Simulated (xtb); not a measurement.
# CH4FNSSi in xtb

Wanted: an optimisation with harmonic vibrations of CH4FNSSi.

Program for the calculation: xtb 6.7.1.

## 1. The molecule

CH4FNSSi has 9 atoms, charge 0, and is taken as a singlet. The shape is that of a GFN2-xTB optimisation. 

## 2. The job

Contents of detailed.inp:

```
$chrg 0
$spin 0
$opt
   maxcycle=30
$scc
   maxiterations=50
$end
```

Contents of start.xyz:

```xyz
9
start
N     -0.281683     1.553563     2.678177
Si    -0.282986    -1.095134     0.838264
S      2.817487    -2.067096    -1.591622
C     -0.106883    -0.429062    -2.644332
F      0.250597     2.000237    -3.426565
H      0.136684     1.456506     4.530127
H      0.317191     3.201442     1.927804
H     -1.762510    -3.161814     1.806295
H     -1.087934    -1.458661    -4.118148
```

The run is started by

```bash
$ xtb start.xyz --gfn 1 --ohess tight --input detailed.inp | tee start.out
```

Log:

```text
* xtb version 6.7.1
   ID    Z sym.   atoms
    1    7 N      1
    2   14 Si     2
    3   16 S      3
    4    6 C      4
    5    9 F      5
    6    1 H      6-9

           -------------------------------------------------
          |                Calculation Setup                |
           -------------------------------------------------

          program call               : xtb start.xyz --gfn 1 --ohess tight --input detailed.inp
          coordinate file            : start.xyz
          omp threads                :                     1

molecular fragmentation (1/2 indicates fragments):
122222222
# atoms in fragment 1/2:     1     8
 fragment masses (1/2) :       14.01       95.19
CMA distance (Bohr)    :   8.830
constraining FC (au)   :  0.0500

           -------------------------------------------------
          |                 G F N 1 - x T B                 |
           -------------------------------------------------

[... 2 lines left out ...]
        zeta-weighting                 0.000000
[... 33 lines left out ...]
          :  -> SCF convergence          0.1000000E-05 Eh   :
          :  -> wf. convergence          0.2000000E-04 e    :
[... 12 lines left out ...]
   *** convergence criteria cannot be satisfied within 50 iterations ***
[... 1 line left out ...]
         #    Occupation            Energy/Eh            Energy/eV
      -------------------------------------------------------------
         1        2.0000           -0.8266704             -22.4948
       ...           ...                  ...                  ...
         9        2.0000           -0.4279427             -11.6449
        10        2.0000           -0.4203898             -11.4394
        11        1.9999           -0.4129829             -11.2378
[... 8 lines of this table left out ...]
        20                         -0.3757132             -10.2237
       ...                                ...                  ...
        38                         -0.0129316              -0.3519
      -------------------------------------------------------------
                  HL-Gap            0.0002740 Eh            0.0075 eV
             Fermi-level           -0.4030883 Eh          -10.9686 eV

 SCC (total)                   0 d,  0 h,  0 min,  0.012 sec
 SCC setup                      ...        0 min,  0.000 sec (  0.509%)
 Dispersion                     ...        0 min,  0.000 sec (  0.241%)
 classical contributions        ...        0 min,  0.000 sec (  0.105%)
 integral evaluation            ...        0 min,  0.001 sec ( 10.611%)
 iterations                     ...        0 min,  0.008 sec ( 68.354%)
 molecular gradient             ...        0 min,  0.002 sec ( 19.243%)
 printout                       ...        0 min,  0.000 sec (  0.880%)

########################################################################
[ERROR] Program stopped due to fatal error
-3- Single point calculation terminated
-2- xtb_calculator_singlepoint: Electronic structure method terminated
-1- scf: Self consistent charge iterator did not converge
########################################################################
```

Standard error:

```text
ERROR STOP
Error termination. Backtrace:
abnormal termination of xtb
```

Run time: 0.058 s. Hardware: 1 thread of Intel Xeon 6975P-C (Granite Rapids), shared host.

## 3. What went wrong

No converged result was reached.

The telling line is `1- scf: Self consistent charge iterator did not converge`. The fault: numbers in bohr are read as ångström, which stretches the molecule by 1.89.
